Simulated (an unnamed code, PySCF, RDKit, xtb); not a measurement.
# Which structure has the formula Si2H2BrClF+?

Given the formula Si2H2BrClF+ (charge +1) and nothing else, which arrangement of the atoms is the most stable in the gas at 298.15 K, and what are its properties?

The funnel: GFN2-xTB relaxations, single points with a density functional, relaxations at r2SCAN-D4/def2-SVP, harmonic vibrations, and a last energy at a higher level. All values are calculated.

7 further runs of the same task are left out: 7 set aside as unsound or not needed.

## 1. Candidates

A program enumerates the bonding patterns with one Lewis structure each (two rings at most, one unusual centre or charged pair), with their diastereomers. O–O, O–halogen and N–halogen bonds and N–N–N chains are not drawn. That gives 7 candidates.

```tsv
label	SMILES	spin
c189	F[Si@]([SiH2+])(Cl)Br	singlet
c578	F[Si@H](Cl)[SiH+]Br	singlet
c695	F[Si+](Cl)[SiH2]Br	singlet
c781	F[SiH+][Si@H](Cl)Br	singlet
c854	F[Si@H](Br)[SiH+]Cl	singlet
c867	F[Si+](Br)[SiH2]Cl	singlet
c906	F[SiH2][Si+](Cl)Br	singlet
```

Candidates are built by distance geometry, with a force field where one applies, in up to four conformers (letters a to d). 6 starts with atoms placed at random are added, to find patterns that the rules miss.

## 2. First filter: tight binding

All 23 starts are relaxed the same way. One of them, c075 (atoms placed at random), in full:

start.xyz reads:

```xyz
7
c075
Br     0.839200     0.075080    -0.230950
Cl    -1.686720     0.616380     0.965150
F      0.571440    -0.777410    -1.752910
Si     0.453650    -2.236550     0.161860
Si    -1.059440    -1.110960    -0.429750
H      1.278120     0.460950     1.131050
H     -0.240060     1.390430     1.035220
```

On the command line:

```bash
$ xtb start.xyz --gfn 2 --opt --chrg 1
```

Output (excerpt; [...] marks lines left out):

```text
* xtb version 6.7.1
[...]
          :  # basis functions                  46          :
[...]
          :  # electrons                        30          :
[...]
          :  Hamiltonian                  GFN2-xTB          :
[...]
          :  net charge                          1          :
          :  unpaired electrons                  0          :
[...]
   *** convergence criteria satisfied after 18 iterations ***
[...]
   *** GEOMETRY OPTIMIZATION CONVERGED AFTER 59 ITERATIONS ***
[...]
   *** convergence criteria satisfied after 3 iterations ***
[...]
         ::                     SUMMARY                     ::
         :::::::::::::::::::::::::::::::::::::::::::::::::::::
         :: total energy             -17.410529969249 Eh    ::
         :: gradient norm              0.000533588376 Eh/a0 ::
         :: HOMO-LUMO gap              1.166804052304 eV    ::
         ::.................................................::
         :: SCC energy               -17.441872036593 Eh    ::
         :: -> isotropic ES            0.111461482322 Eh    ::
         :: -> anisotropic ES         -0.012122539291 Eh    ::
         :: -> anisotropic XC         -0.040261595745 Eh    ::
         :: -> dispersion             -0.006055122726 Eh    ::
         :: repulsion energy           0.031342067344 Eh    ::
         :: add. restraining           0.000000000000 Eh    ::
         :: total charge               0.999999999999 e     ::
         :::::::::::::::::::::::::::::::::::::::::::::::::::::
[...]
        15        2.0000           -0.5042026             -13.7201 (HOMO)
        16                         -0.4613233             -12.5532 (LUMO)
[...]
     #   Z          covCN         q      C6AA      α(0)
     1  35 Br       0.873    -0.273   192.553    22.373
     2  17 Cl       1.396    -0.143   103.648    15.576
     3   9 F        0.714    -0.271    12.006     4.092
     4  14 Si       1.476     0.528   185.713    29.105
     5  14 Si       1.634     0.526   179.808    28.521
     6   1 H        0.872     0.280     0.776     1.379
     7   1 H        0.844     0.354     0.575     1.188
[...]
     #   Z sym  total        # sym  WBO       # sym  WBO       # sym  WBO
 ---------------------------------------------------------------------------
     1  35 Br   0.947 --     6 H    0.916
     2  17 Cl   1.259 --     7 H    0.855     4 Si   0.369
     3   9 F    1.218 --     5 Si   1.186
     4  14 Si   1.759 --     5 Si   1.340     2 Cl   0.369
     5  14 Si   2.552 --     4 Si   1.340     3 F    1.186
     6   1 H    0.922 --     1 Br   0.916
     7   1 H    0.875 --     2 Cl   0.855
 ---------------------------------------------------------------------------
[...]
molecular dipole:
                 x           y           z       tot (Debye)
 q only:       -1.389      -2.563       0.211
   full:       -0.605      -1.718       0.139       4.642
molecular quadrupole (traceless):
[...]
          | TOTAL ENERGY              -17.410529969249 Eh   |
          | GRADIENT NORM               0.000533588376 Eh/α |
          | HOMO-LUMO GAP               1.166804052304 eV   |
           -------------------------------------------------
[...]
```

## 3. What the search left

23 of the 23 relaxations converged; 2 ended on a minimum already found. 21 distinct structures remain:

```tsv
label	start	SMILES after	spin	energy (kcal/mol)	note
c906a	drawn	F[SiH2][Si+](Cl)Br	singlet	0.0	
c854a	drawn	F[Si@H](Br)[SiH+]Cl	singlet	3.4	
c854b	drawn	F[Si@H](Br)[SiH+]Cl	singlet	3.5	
c854c	drawn	F[Si@H](Br)[SiH+]Cl	singlet	3.6	
c695a	drawn	F[Si+](Cl)[SiH2]Br	singlet	4.1	
c578a	drawn	F[Si@H](Cl)[SiH+]Br	singlet	5.3	
c578b	drawn	F[Si@H](Cl)[SiH+]Br	singlet	5.5	
c867b	drawn	F[Si+](Br)[SiH2]Cl	singlet	6.3	
c867a	drawn	F[Si+](Br)[SiH2]Cl	singlet	6.4	
c578c	drawn	F[Si@H](Cl)[SiH+]Br	singlet	6.6	
c781c	drawn	F[SiH+][Si@H](Cl)Br	singlet	7.5	
c781b	drawn	F[SiH+][Si@H](Cl)Br	singlet	7.6	
c781a	drawn	F[SiH+][Si@H](Cl)Br	singlet	8.1	
c781d	drawn	F[SiH+][Si@H](Cl)Br	singlet	8.7	
c189a	drawn	F[Si@]([SiH2+])(Cl)Br	singlet	17.4	
c349	random	[F][SiH]([Cl])[Br][SiH] ‡	singlet	17.8	
c951	random	[F][SiH]([Cl])[Br][SiH] ‡	singlet	18.1	
c101	random	[F][SiH]([Br])[Si][ClH] ‡	singlet	48.4	
c363	random	[BrH].[F][SiH].[Si][Cl] ‡	singlet	69.4	fell apart
c075	random	[BrH].[ClH].[F][Si][Si] ‡	singlet	83.3	fell apart
c422	random	[Cl][Br].[F][SiH].[SiH] ‡	singlet	99.1	loosely bound
```

‡ marks the bonded skeleton alone, with all bonds drawn single: no Lewis structure was assigned that passes a check against the bond lengths.

## 4. Screening with a density functional

A choice of the minima (the low ones first, few conformers of a pattern, up to a cap) and the lowest that fell apart get a single point at r2SCAN-D4/def2-SVP on the tight-binding geometry, and one at HF/STO-3G for comparison. The lowest singlets are also tried as triplets at the same geometry (label ending in t). Within 30 kcal/mol but not screened, among others: c854c, c578c, c781a, c781d. The first, c906a:

input.yaml reads:

```yaml
crystal:
  periodic: [false, false, false]
  atoms:
    - {symbol: Br, position_ang: [-3.957829, 0.122123, -0.501955]}
    - {symbol: Cl, position_ang: [-0.980939, 1.502308, 0.678900]}
    - {symbol: F, position_ang: [0.598795, -1.545878, -1.487995]}
    - {symbol: Si, position_ang: [-0.961192, -1.862883, -1.534851]}
    - {symbol: Si, position_ang: [-1.778476, 0.045815, -0.349962]}
    - {symbol: H, position_ang: [-1.212662, -3.050522, -0.732751]}
    - {symbol: H, position_ang: [-1.395268, -1.768983, -2.920544]}
basis:
  gaussian:
    orbitals: def2-SVP
total_charge: 1
hamiltonian:
  xc: {name: r2SCAN}
  dispersion: d4
scf:
  lower_state_search: off
output:
  orbitals: {seedname: orbitals}
```

On the command line:

```bash
$ dft run input.yaml --threads 2 --pin off --max-ram 4350MiB --events-out events.jsonl --progress --plain --runs-dir runs
```

Output (excerpt; [...] marks lines left out):

```text
Warning: RAYON_NUM_THREADS=2 ignored (pool sized by the plan → 2); use --threads N
Functional definition: r2SCAN
  name "r2SCAN"
[...]
1196 factors; their error is unknown
[...]
mean field -101045.72937160 eV, -3713.3620631510 hartree, gradient 6.8e-7 eV, S^2 0.000000; 0 other end points of the search recorded, 0 dependent functions left out
reference -101045.72938019 eV, -3713.3620634666 hartree; 45, 45 occupied and 65, 65 virtual orbitals, 1196 factors
Total energy: -101045.78224542 eV, -3713.3640062279 hartree
Checks for a lower state left out: stability, starts, cluster_reference, orbital_swaps, neighbouring_geometries, increment
```

It took 1.9 s on 2 threads of Intel Xeon Platinum 8375C at 2.90GHz (Ice Lake), shared host; peak memory 0.16 GiB.

Relative energies in kcal/mol, each column from its lowest structure that stays in one piece:

```tsv
label	SMILES	spin	GFN2-xTB	HF/STO-3G	r2SCAN-D4/def2-SVP
c906a	F[SiH2][Si+](Cl)Br	singlet	0.0	6.4	0.0
c867b	F[Si+](Br)[SiH2]Cl	singlet	6.3	0.0	3.4
c578a	F[Si@H](Cl)[SiH+]Br	singlet	5.3	8.7	3.7
c867a	F[Si+](Br)[SiH2]Cl	singlet	6.4	1.7	3.8
c578b	F[Si@H](Cl)[SiH+]Br	singlet	5.5	8.6	3.8
c695a	F[Si+](Cl)[SiH2]Br	singlet	4.1	6.9	4.2
c854a	F[Si@H](Br)[SiH+]Cl	singlet	3.4	11.1	5.3
c854b	F[Si@H](Br)[SiH+]Cl	singlet	3.5	12.2	6.3
c781b	F[SiH+][Si@H](Cl)Br	singlet	7.6	8.3	9.6
c189a	F[Si@]([SiH2+])(Cl)Br	singlet	17.4	16.3	10.4
c781c	F[SiH+][Si@H](Cl)Br	singlet	7.5	9.8	11.5
c349	[F][SiH]([Cl])[Br][SiH] ‡	singlet	17.8	15.0	21.5
c951	[F][SiH]([Cl])[Br][SiH] ‡	singlet	18.1	14.3	21.8
c578at	F[Si@H](Cl)[SiH+]Br	triplet	–	–	62.4
c363	[BrH].[F][SiH].[Si][Cl] ‡	singlet	69.4	78.7	71.8
c906at	F[SiH2][Si+](Cl)Br	triplet	–	–	76.1
c867bt	F[Si+](Br)[SiH2]Cl	triplet	–	–	83.9
```

‡ marks the bonded skeleton alone, with all bonds drawn single: no Lewis structure was assigned that passes a check against the bond lengths.

## 5. Refinement at r2SCAN-D4/def2-SVP

6 candidates are relaxed at r2SCAN-D4/def2-SVP (chosen among the lowest in one piece). The first, c906a:

input.yaml, as its differences from that of step 4:

```diff
@@ -13,9 +13,9 @@
     orbitals: def2-SVP
+scf:
+  lower_state_search: "off"
 total_charge: 1
+relax:
+  f_tol: 0.003
 hamiltonian:
-  xc: {name: r2SCAN}
+  xc: r2scan
   dispersion: d4
-scf:
-  lower_state_search: off
-output:
-  orbitals: {seedname: orbitals}
```

On the command line:

```bash
$ dft run input.yaml --threads 2 --pin off --max-ram 4350MiB --events-out events.jsonl --progress --plain --runs-dir runs
```

Output (excerpt; [...] marks lines left out):

```text
Warning: RAYON_NUM_THREADS=2 ignored (pool sized by the plan → 2); use --threads N
[...]
[... 2 set-up lines as earlier in the session ...]
[...]
1196 factors; their error is unknown
[...]
mean field -101045.72937157 eV, -3713.3620631499 hartree, gradient 3.3e-6 eV, S^2 0.000000; 0 other end points of the search recorded, 0 dependent functions left out
[...]
reference -101045.72938016 eV, -3713.3620634655 hartree; 45, 45 occupied and 65, 65 virtual orbitals, 1196 factors
relax step   1: F+E_penalty+E_count = -101045.78223680 eV  Δ(F+E_penalty+E_count) = +0.000e0 eV  max|allowed force component| = 1.645e0 eV/Å  Δτ_max = 0.0000 Å  (17 SCF iters, accepted)
[...]
relax step   4: F+E_penalty+E_count = -101045.98070949 eV  Δ(F+E_penalty+E_count) = -1.186e-2 eV  max|allowed force component| = 3.495e-1 eV/Å  Δτ_max = 0.0308 Å  (21 SCF iters, accepted)
[...]
relax step  14: F+E_penalty+E_count = -101045.99063623 eV  Δ(F+E_penalty+E_count) = -1.006e-6 eV  max|allowed force component| = 2.922e-3 eV/Å  Δτ_max = 0.0017 Å  (13 SCF iters, accepted)
Total energy: -101045.99064480 eV, -3713.3716647642 hartree
Atom 0 at    -4.081940     0.197175    -0.289614 Å, force    -0.000140    -0.000449    -0.000318 eV/Å
Atom 1 at    -0.855430     1.398936     0.454911 Å, force     0.001312     0.001128     0.000652 eV/Å
Atom 2 at     0.670741    -1.474910    -1.306420 Å, force    -0.002922    -0.000622    -0.000496 eV/Å
Atom 3 at    -0.873393    -1.853949    -1.539415 Å, force     0.001690     0.000771     0.000788 eV/Å
Atom 4 at    -1.954912    -0.022310    -0.419052 Å, force    -0.000752    -0.000367    -0.000062 eV/Å
Atom 5 at    -1.296964    -3.061479    -0.796482 Å, force     0.000372    -0.000182    -0.000218 eV/Å
Atom 6 at    -1.295673    -1.741483    -2.953087 Å, force     0.000440    -0.000279    -0.000346 eV/Å
Dipole moment:     0.027725    -0.408209    -0.249374 e Å
Checks for a lower state left out: stability, starts, cluster_reference, orbital_swaps, neighbouring_geometries, increment
```

Run time: 32 s. Hardware: 2 threads of Intel Xeon Platinum 8375C at 2.90GHz (Ice Lake), shared host; peak memory 0.16 GiB.

Energy change by step (eV): 0.0000, -0.1625, -0.1866, -0.1985, -0.2045, -0.2069, -0.2073, -0.2079, -0.2082, -0.2083, -0.2084, -0.2084, -0.2084, -0.2084.

After the run. Bond lengths: F3–Si4 1.607 Å, Br1–Si5 2.142 Å, Cl2–Si5 1.998 Å, Si4–Si5 2.404 Å, Si4–H6 1.480 Å, Si4–H7 1.480 Å. Angles: F3–Si4–Si5 100.7°, Br1–Si5–Cl2 116.6°, Br1–Si5–Si4 123.6°, Cl2–Si5–Si4 119.9°, F3–Si4–H6 113.3°, F3–Si4–H7 113.3°, Si5–Si4–H6 105.0°, Si5–Si4–H7 105.0°, H6–Si4–H7 117.4°.

## 6. Ranking at r2SCAN-D4/def2-SVP

```tsv
label	spin	r2SCAN-D4/def2-SVP (kcal/mol)	r2SCAN-D4/def2-SVP, relaxed (kcal/mol)	time	note
c906a	singlet	0.0	0.0	32 s	
c578b	singlet	3.8	1.4	67 s	same minimum as c578a
c578a	singlet	3.7	1.4	71 s	rearranged to F[Si@@H]1[Cl+][Si@H]1Br
c867a	singlet	3.8	1.5	79 s	
c867b	singlet	3.4	1.6	45 s	
c695a	singlet	4.2	2.1	45 s
```

c906a: Bond lengths: F3–Si4 1.607 Å, Br1–Si5 2.142 Å, Cl2–Si5 1.998 Å, Si4–Si5 2.404 Å, Si4–H6 1.480 Å, Si4–H7 1.480 Å. Angles: F3–Si4–Si5 100.7°, Br1–Si5–Cl2 116.6°, Br1–Si5–Si4 123.6°, Cl2–Si5–Si4 119.9°, F3–Si4–H6 113.3°, F3–Si4–H7 113.3°, Si5–Si4–H6 105.0°, Si5–Si4–H7 105.0°, H6–Si4–H7 117.4°.

c578b: Bond lengths: Cl2–Si4 2.210 Å, F3–Si4 1.593 Å, Br1–Si5 2.149 Å, Si4–Si5 2.283 Å, Si4–H6 1.473 Å, Si5–H7 1.479 Å. Angles: Cl2–Si4–F3 108.5°, Cl2–Si4–Si5 63.4°, F3–Si4–Si5 117.7°, Br1–Si5–Si4 120.7°, Cl2–Si4–H6 109.6°, F3–Si4–H6 114.3°, Si5–Si4–H6 126.8°, Br1–Si5–H7 117.5°, Si4–Si5–H7 121.8°.

c578a: Bond lengths: Cl2–Si4 2.210 Å, F3–Si4 1.593 Å, Br1–Si5 2.149 Å, Si4–Si5 2.283 Å, Si4–H6 1.473 Å, Si5–H7 1.479 Å. Angles: Cl2–Si4–F3 108.4°, Cl2–Si4–Si5 63.4°, F3–Si4–Si5 117.7°, Br1–Si5–Si4 120.7°, Cl2–Si4–H6 109.7°, F3–Si4–H6 114.3°, Si5–Si4–H6 126.9°, Br1–Si5–H7 117.5°, Si4–Si5–H7 121.8°.

c867a: Bond lengths: Br1–Si4 2.132 Å, F3–Si4 1.589 Å, Cl2–Si5 2.027 Å, Si4–Si5 2.407 Å, Si5–H6 1.482 Å, Si5–H7 1.482 Å. Angles: Br1–Si4–F3 113.8°, Br1–Si4–Si5 128.9°, F3–Si4–Si5 117.3°, Cl2–Si5–Si4 102.3°, Cl2–Si5–H6 115.1°, Cl2–Si5–H7 115.1°, Si4–Si5–H6 102.9°, Si4–Si5–H7 102.9°, H6–Si5–H7 115.8°.

## 7. Harmonic analysis of the finalists

The lowest few in one piece go on as finalists (c695a drops out). Harmonic vibrations at r2SCAN-D4/def2-SVP test each finalist and give the zero-point energy and the thermal terms. The first, c906a:

input.yaml reads:

```yaml
basis:
  gaussian: {orbitals: def2-SVP}
crystal:
  periodic: [false, false, false]
  atoms:
    - symbol: Br
      position_ang: [-4.081940, 0.197175, -0.289614]
    - symbol: Cl
      position_ang: [-0.855430, 1.398936, 0.454911]
    - symbol: F
      position_ang: [0.670741, -1.474910, -1.306420]
    - symbol: Si
      position_ang: [-0.873393, -1.853949, -1.539415]
    - symbol: Si
      position_ang: [-1.954912, -0.022310, -0.419052]
    - symbol: H
      position_ang: [-1.296964, -3.061479, -0.796482]
    - symbol: H
      position_ang: [-1.295673, -1.741483, -2.953087]
total_charge: 1
hamiltonian: {xc: r2scan, dispersion: d4}
scf: {lower_state_search: "off"}
phonons: {}
```

On the command line:

```bash
$ dft run input.yaml --threads 2 --pin off --max-ram 4350MiB --events-out events.jsonl --progress --plain --runs-dir runs
```

Output (excerpt; [...] marks lines left out):

```text
Warning: RAYON_NUM_THREADS=2 ignored (pool sized by the plan → 2); use --threads N
[... 2 set-up lines as earlier in the session ...]
[...]
1196 factors; their error is unknown
[...]
mean field -101045.93760489 eV, -3713.3697155833 hartree, gradient 1.3e-6 eV, S^2 0.000000; 0 other end points of the search recorded, 0 dependent functions left out
[...]
reference -101045.93761344 eV, -3713.3697158973 hartree; 45, 45 occupied and 65, 65 virtual orbitals, 1196 factors
[...]
1196 factors; their error is unknown
mean field -101045.93753296 eV, -3713.3697129398 hartree, gradient 1.5e-6 eV, S^2 0.000000; 0 other end points of the search recorded, 0 dependent functions left out
[...]
reference -101045.93754150 eV, -3713.3697132537 hartree; 45, 45 occupied and 65, 65 virtual orbitals, 1196 factors
[...]
1196 factors; their error is unknown
[...]
Total energy: -101045.99062818 eV, -3713.3716641531 hartree
Atom 0 at    -4.081940     0.197175    -0.289614 Å, force    -0.001286    -0.000455    -0.000206 eV/Å
Atom 1 at    -0.855430     1.398936     0.454911 Å, force     0.001290     0.001208     0.000720 eV/Å
Atom 2 at     0.670741    -1.474910    -1.306420 Å, force    -0.002717    -0.001014    -0.000665 eV/Å
Atom 3 at    -0.873393    -1.853949    -1.539415 Å, force     0.001583     0.001233     0.001043 eV/Å
Atom 4 at    -1.954912    -0.022310    -0.419052 Å, force     0.000293    -0.000538    -0.000350 eV/Å
Atom 5 at    -1.296964    -3.061479    -0.796482 Å, force     0.000361    -0.000168    -0.000218 eV/Å
Atom 6 at    -1.295673    -1.741483    -2.953087 Å, force     0.000477    -0.000266    -0.000324 eV/Å
Dipole moment:     0.027718    -0.408208    -0.249374 e Å
Vibrations: 28.39 58.63 133.74 137.51 182.84 304.49 499.00 543.11 661.91 686.59 812.35 887.30 948.66 2281.18 2315.18 cm⁻¹, zero-point energy 0.649733 eV
Checks for a lower state left out: stability, starts, cluster_reference, orbital_swaps, neighbouring_geometries, increment
```

Run time: 100 s. Hardware: 2 threads of Intel Xeon Platinum 8375C at 2.90GHz (Ice Lake), shared host; peak memory 0.17 GiB.

## 8. Thermal terms of the finalists

At 298.15 K and 1 atm, ideal gas, rigid rotor and harmonic oscillator:

```tsv
label	SMILES	spin	point group	lowest mode (cm⁻¹)	zero-point (kcal/mol)	G − E (kcal/mol)
c906a	F[SiH2][Si+](Cl)Br	singlet	Cs	28	15.0	-7.6
c578a	F[Si@@H]1[Cl+][Si@H]1Br	singlet	C1	89	15.0	-6.9
c867a	F[Si+](Br)[SiH2]Cl	singlet	Cs	18	14.9	-7.9
c867b	F[Si+](Br)[SiH2]Cl	singlet	C1	24	14.9	-8.3
```

Chiral structures get −RT ln 2 for their mirror image.

## 9. Energies at the top level

Single points at CCSD(T)/def2-SVP + MP2/def2-TZVPP - MP2/def2-SVP on the refined geometries decide the order.

c906a, CCSD(T)/def2-SVP:

input.yaml reads:

```yaml
basis:
  gaussian: {orbitals: def2-SVP}
crystal:
  periodic: [false, false, false]
  atoms:
    - {symbol: Br, position_ang: [-4.081940, 0.197175, -0.289614]}
    - {symbol: Cl, position_ang: [-0.855430, 1.398936, 0.454911]}
    - {symbol: F, position_ang: [0.670741, -1.474910, -1.306420]}
    - {symbol: Si, position_ang: [-0.873393, -1.853949, -1.539415]}
    - {symbol: Si, position_ang: [-1.954912, -0.022310, -0.419052]}
    - {symbol: H, position_ang: [-1.296964, -3.061479, -0.796482]}
    - {symbol: H, position_ang: [-1.295673, -1.741483, -2.953087]}
total_charge: 1
magnetization: {spin_polarized: false}
correlation: {method: ccsd_t, frozen_orbitals: {Si: 5, Br: 9, Cl: 5, H: 0, F: 1}}
```

On the command line:

```bash
$ dft run input.yaml --threads 2 --pin off --max-ram 4350MiB --events-out events.jsonl --progress --plain --runs-dir runs
```

Output (excerpt; [...] marks lines left out):

```text
Warning: RAYON_NUM_THREADS=2 ignored (pool sized by the plan → 2); use --threads N
Functional definition: HF
  name "HF"
[...]
1025 factors; integrals over basis functions are off by at most 1.2e-3 eV
[...]
mean field -100940.93419448 eV, -3709.5109114247 hartree, gradient 1.2e-6 eV, S^2 0.000000; 0 other end points of the search recorded, 0 dependent functions left out
25 core orbitals not correlated: weight in the atoms' cores, before any rotation towards them, 1.000 or more for the frozen orbitals, at most 0.000 for the correlated occupied ones
reference -100940.93419448 eV, -3709.5109114247 hartree; 20, 20 occupied and 65, 65 virtual orbitals, 1025 factors
second order -19.50640356 eV of doubles, -0.00000000 eV of singles
cycle   1  -19.92267805 eV  change   -4.2e-1 eV  update   1.1e-1
[...]
cycle  10  -20.50319020 eV  change   -2.5e-5 eV  update   1.6e-5
perturbative correction -0.51845085 eV, -0.0190527172 hartree
Total energy: -100961.95583553 eV, -3710.2834424840 hartree
```

Wall time 15 s (2 threads of Intel Xeon Platinum 8375C at 2.90GHz (Ice Lake), shared host); peak memory 0.44 GiB.

## 10. c906a at MP2/def2-TZVPP

input.yaml reads:

```yaml
crystal:
  periodic: [false, false, false]
  atoms:
    - symbol: Br
      position_ang: [-4.081940, 0.197175, -0.289614]
    - symbol: Cl
      position_ang: [-0.855430, 1.398936, 0.454911]
    - symbol: F
      position_ang: [0.670741, -1.474910, -1.306420]
    - symbol: Si
      position_ang: [-0.873393, -1.853949, -1.539415]
    - symbol: Si
      position_ang: [-1.954912, -0.022310, -0.419052]
    - symbol: H
      position_ang: [-1.296964, -3.061479, -0.796482]
    - symbol: H
      position_ang: [-1.295673, -1.741483, -2.953087]
basis:
  gaussian:
    orbitals: def2-TZVPP
total_charge: 1
correlation:
  method: mp2
  frozen_orbitals: {Si: 5, Br: 9, Cl: 5, H: 0, F: 1}
```

On the command line:

```bash
$ dft run input.yaml --threads 2 --pin off --max-ram 4350MiB --events-out events.jsonl --progress --plain --runs-dir runs
```

Output:

```text
Warning: RAYON_NUM_THREADS=2 ignored (pool sized by the plan → 2); use --threads N
[... 2 set-up lines as earlier in the session ...]
  exchange = exact_x
  correlation = 0
1434 factors; integrals over basis functions are off by at most 7.6e-4 eV
mean field evaluation 1: about -100958.6846 eV, gradient 4.6e1 eV
mean field evaluation 2: about -100959.0124 eV, gradient 4.7e1 eV
mean field evaluation 4: about -100963.2896 eV, gradient 2.9e0 eV
mean field evaluation 8: about -100963.3666 eV, gradient 3.0e-1 eV
mean field evaluation 16: about -100963.3670 eV, gradient 1.6e-6 eV
mean field -100963.36700401 eV, -3710.3353019692 hartree, gradient 1.6e-6 eV, S^2 0.000000; 0 other end points of the search recorded, 0 dependent functions left out
25 core orbitals not correlated: weight in the atoms' cores, before any rotation towards them, 1.000 or more for the frozen orbitals, at most 0.000 for the correlated occupied ones
reference -100963.36700401 eV, -3710.3353019692 hartree; 20, 20 occupied and 188, 188 virtual orbitals, 1434 factors
second order -24.97303249 eV of doubles, -0.00000000 eV of singles
Total energy: -100988.34003650 eV, -3711.2530439858 hartree
```

Wall time 9.6 s (2 threads of Intel Xeon Platinum 8375C at 2.90GHz (Ice Lake), shared host); peak memory 0.61 GiB.

[end of part 1 of 2]
